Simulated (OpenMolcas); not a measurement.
# A workflow on CH6ClSi2 (SMILES C[Si]([SiH3])Cl)

Aim: a series of 19 runs (ROHF/ANO-XS-MB, CASSCF(3,3)/ANO-XS-VDZ, CASPT2(3,3)/ANO-XS-VDZ, CASPT2[IPEA 0](3,3)/ANO-XS-VDZ, PC-NEVPT2(3,3)/ANO-XS-VDZ, MC-PDFT[ftLSDA](3,3)/ANO-XS-VDZ, MC-PDFT[tOPBE](3,3)/ANO-XS-VDZ, MC-PDFT[tLSDA](3,3)/ANO-XS-VDZ, and more) of CH6ClSi2. 

The calculation is run with OpenMolcas 26.06.

1 further run of the same task is left out (it didn't finish).

### 1 The molecule

The species is CH6ClSi2 (10 atoms), meant as a doublet with charge 0. As SMILES, `C[Si]([SiH3])Cl`. Geometry: relaxed at PBE0-D4/def2-TZVP.

Bond lengths: C1–Si2 1.872 Å, Si2–Si3 2.338 Å, Si2–Cl4 2.073 Å, C1–H5 1.093 Å, C1–H6 1.094 Å, C1–H7 1.092 Å, Si3–H8 1.485 Å, Si3–H9 1.490 Å, Si3–H10 1.489 Å. Some angles: C1–Si2–Si3 115.2°, C1–Si2–Cl4 108.2°, Si3–Si2–Cl4 108.6°, Si2–C1–H5 110.0°, Si2–C1–H6 110.4°, Si2–C1–H7 110.6°, Si2–Si3–H8 109.0°, Si2–Si3–H9 112.4°, Si2–Si3–H10 108.4°, H5–C1–H6 108.7°.

### 2 The energy at ROHF/ANO-XS-MB (DKH2) (run 1)

Input file step1.input:

```
>>> EXPORT MOLCAS_PRINT=2
&GATEWAY
COORD
10
angstrom
C       -0.817600       1.375900      -0.759000
Si      -0.393400      -0.447400      -0.745400
Si       1.253500      -1.073900       0.791400
Cl      -2.123100      -1.512600      -0.330000
H        0.078700       1.966200      -0.965000
H       -1.223500       1.680800       0.209700
H       -1.561600       1.592100      -1.528300
H        1.490500      -2.535600       0.676400
H        0.871400      -0.750900       2.195100
H        2.508200      -0.345800       0.457800
BASIS
ANO-XS-MB
GROUP
NoSym
&SEWARD
RELATIVISTIC
R02E00
&SCF
UHF
SPIN
2
PRORBITALS
1
&RASSCF
FILEORB
$Project.UnaOrb
SPIN
2
NACTEL
1 0 0
INACTIVE
28
RAS2
1
OUTORBITALS
Canonical
ORBLISTING
Few
```

Run with:

```
export MOLCAS_MEM=1860
pymolcas step1.input > step1.log
```

The program printed, shortened:

```text
--- Start Module: gateway ---
[...]
--- Stop Module: gateway /rc=_RC_ALL_IS_WELL_ ---
[...]
      Basis functions           38
[...]
--- Start Module: scf ---
[...]
       Convergence after  11 Iterations
[...]
::    Total SCF energy                              -1081.0132379553
[...]
      Total spin, S                                     0.5012078786
[...]
--- Stop Module: scf /rc=_RC_ALL_IS_WELL_ ---
[...]
--- Start Module: rasscf ---
[...]
      Number of active orbitals                  1
[...]
      Spin quantum number                      0.5
[...]
      Active orbitals                            1
[...]
      Number of CSFs                             1
[...]
      Number of root(s) required                 1
[...]
      Convergence after  7 iterations
[...]
      printout of CI-coefficients larger than  0.05 for root  1
      energy=   -1081.012768
      conf/sym  1     Coeff  Weight
             1  u   1.00000 1.00000
      Natural orbitals and occupation numbers for root  1
      sym 1:   1.000000
      ************************************************************************************************************************
      *                                                    Final results                                                     *
[...]
::    RASSCF root number  1 Total energy:  -1081.01276783
[...]
      Total electronic charge=   57.000000
      Total            charge=   -0.000000
[...]
      Dipole Moment (debye):
      Origin of the operator (angstrom)=   -0.5305   -0.7096   -0.1680
                   X=  2.0066E+00               Y=  1.4599E+00               Z= -8.1106E-01           Total=  2.6107E+00
      Quadrupole Moment (debye*angstrom):
[...]
--- Stop Module: rasscf /rc=_RC_ALL_IS_WELL_ ---
[...]
```

Wall time 4.2 s (1 thread of Intel Xeon Platinum 8259CL at 2.50GHz (Skylake/Cascade Lake), shared host); peak memory 0.38 GiB.

### 3 A single-point energy at CASSCF(3,3)/ANO-XS-VDZ (DKH2) (run 2)

Input file step2.inp:

```
>>> EXPORT MOLCAS_PRINT=2
&GATEWAY
Coord
10
angstrom
C       -0.817600       1.375900      -0.759000
Si      -0.393400      -0.447400      -0.745400
Si       1.253500      -1.073900       0.791400
Cl      -2.123100      -1.512600      -0.330000
H        0.078700       1.966200      -0.965000
H       -1.223500       1.680800       0.209700
H       -1.561600       1.592100      -1.528300
H        1.490500      -2.535600       0.676400
H        0.871400      -0.750900       2.195100
H        2.508200      -0.345800       0.457800
Basis=ANO-XS-MB
Group=NoSym
&SEWARD
Relativistic=R02E00
&RASSCF
FileOrb=$CurrDir/step1.RasOrb
Alter=2
1 21 28
1 30 36
Spin=2
Nactel=3 0 0
Inactive=27
Ras2=3
OrbListing=Nothing
>>> COPY $Project.RunFile RUNFIL1
>>> COPY $Project.RasOrb INPORB
&GATEWAY
Coord
10
angstrom
C       -0.817600       1.375900      -0.759000
Si      -0.393400      -0.447400      -0.745400
Si       1.253500      -1.073900       0.791400
Cl      -2.123100      -1.512600      -0.330000
H        0.078700       1.966200      -0.965000
H       -1.223500       1.680800       0.209700
H       -1.561600       1.592100      -1.528300
H        1.490500      -2.535600       0.676400
H        0.871400      -0.750900       2.195100
H        2.508200      -0.345800       0.457800
Basis=ANO-XS-VDZ
Group=NoSym
&SEWARD
Relativistic=R02E00
>>> COPY $Project.RunFile RUNFIL2
&EXPBAS
&RASSCF
FileOrb=$Project.ExpOrb
Spin=2
Nactel=3 0 0
Inactive=27
Ras2=3
OrbListing=Few
OrbAppear=Compact
```

Run with:

```
export MOLCAS_MEM=1860
pymolcas step2.inp > step2.log
```

The program printed, shortened:

```text
--- Start Module: gateway ---
[...]
--- Stop Module: gateway /rc=_RC_ALL_IS_WELL_ ---
[...]
      Basis functions           38
[...]
      Number of active orbitals                  3
[...]
      Spin quantum number                      0.5
[...]
      Active orbitals                            3
[...]
      Number of CSFs                             8
[...]
      Number of root(s) required                 1
[...]
      Convergence after 14 iterations
[...]
      printout of CI-coefficients larger than  0.05 for root  1
      energy=   -1081.025687
      conf/sym  111     Coeff  Weight
             1  2u0   0.99573 0.99148
             8  0u2   0.09227 0.00851
      Natural orbitals and occupation numbers for root  1
      sym 1:   1.982961   1.000001   0.017038
      ************************************************************************************************************************
      *                                                    Final results                                                     *
[...]
::    RASSCF root number  1 Total energy:  -1081.02568659
[...]
      Basis functions           60
[...]
--- Start Module: expbas ---
[...]
--- Stop Module: expbas /rc=_RC_ALL_IS_WELL_ ---
--- Start Module: rasscf ---
[...]
      Convergence after 13 iterations
[...]
      Natural orbitals and occupation numbers for root  1
      sym 1:   1.982166   1.000000   0.017834
      ************************************************************************************************************************
      *                                                    Final results                                                     *
[...]
::    RASSCF root number  1 Total energy:  -1081.21757285
[...]
      Total electronic charge=   57.000000
      Total            charge=   -0.000000
[...]
      Dipole Moment (debye):
      Origin of the operator (angstrom)=   -0.5305   -0.7096   -0.1680
                   X=  2.0425E+00               Y=  2.0130E+00               Z= -5.4807E-01           Total=  2.9196E+00
      Quadrupole Moment (debye*angstrom):
[...]
--- Stop Module: rasscf /rc=_RC_ALL_IS_WELL_ ---
[...]
```

It took 8.1 s on 1 thread of Intel Xeon Platinum 8259CL at 2.50GHz (Skylake/Cascade Lake), shared host; peak memory 0.4 GiB.

Runs 3 to 13 aren't shown in full; the table further down has their settings and results.

### 4 The energy at CASPT2[IPEA 0](3,3)/ANO-XS-VDZ (DKH2, ipea shift 0 Eh, pt2 variant SS, real shift 0.1 Eh) (run 14)

Input file step14.inp:

```
* CH6ClSi2 CASPT2

&GATEWAY
 Coord
 10
 angstrom
 C       -0.817600       1.375900      -0.759000
 Si      -0.393400      -0.447400      -0.745400
 Si       1.253500      -1.073900       0.791400
 Cl      -2.123100      -1.512600      -0.330000
 H        0.078700       1.966200      -0.965000
 H       -1.223500       1.680800       0.209700
 H       -1.561600       1.592100      -1.528300
 H        1.490500      -2.535600       0.676400
 H        0.871400      -0.750900       2.195100
 H        2.508200      -0.345800       0.457800
 Basis=ANO-XS-VDZ
 Group=NoSym

&SEWARD
 Relativistic=R02E00

&RASSCF
 FileOrb=$CurrDir/step2.RasOrb
 Spin=2
 Nactel=3 0 0
 Inactive=27
 Ras2=3
 OrbListing=Few
 OrbAppear=Compact

&CASPT2
 IPEA=0
 Shift=0.1
```

Run with:

```
export MOLCAS_MEM=1860
pymolcas step14.inp > step14.log
```

The program printed, shortened:

```text
--- Start Module: gateway ---
[...]
--- Stop Module: gateway /rc=_RC_ALL_IS_WELL_ ---
[...]
      Basis functions           60
[...]
--- Start Module: rasscf ---
[...]
      Number of active orbitals                  3
[...]
      Spin quantum number                      0.5
[...]
      Active orbitals                            3
[...]
      Number of CSFs                             8
[...]
      Number of root(s) required                 1
[...]
      Convergence after  4 iterations
[...]
      printout of CI-coefficients larger than  0.05 for root  1
      energy=   -1081.217573
      conf/sym  111     Coeff  Weight
             1  2u0   0.99553 0.99108
             8  0u2   0.09441 0.00891
      Natural orbitals and occupation numbers for root  1
      sym 1:   1.982166   1.000000   0.017834
      ************************************************************************************************************************
      *                                                    Final results                                                     *
[...]
::    RASSCF root number  1 Total energy:  -1081.21757285
[...]
      Total electronic charge=   57.000000
      Total            charge=   -0.000000
[...]
      Dipole Moment (debye):
      Origin of the operator (angstrom)=   -0.5305   -0.7096   -0.1680
                   X=  2.0425E+00               Y=  2.0130E+00               Z= -5.4809E-01           Total=  2.9196E+00
      Quadrupole Moment (debye*angstrom):
[...]
--- Stop Module: rasscf /rc=_RC_ALL_IS_WELL_ ---
[...]
--- Start Module: caspt2 ---
[...]
      E2 (Variational):          -0.2319339712
      Total energy:           -1081.4495068205
[...]
      Reference weight:           0.91171
[...]
::    CASPT2 Root  1     Total energy:  -1081.44950682
[...]
--- Stop Module: caspt2 /rc=_RC_ALL_IS_WELL_ ---
[...]
```

It took 6.6 s on 1 thread of Intel Xeon Platinum 8259CL at 2.50GHz (Skylake/Cascade Lake), shared host; peak memory 0.4 GiB.

Runs 15 to 18 aren't shown in full; the table further down has their settings and results.

[end of part 1 of 2]
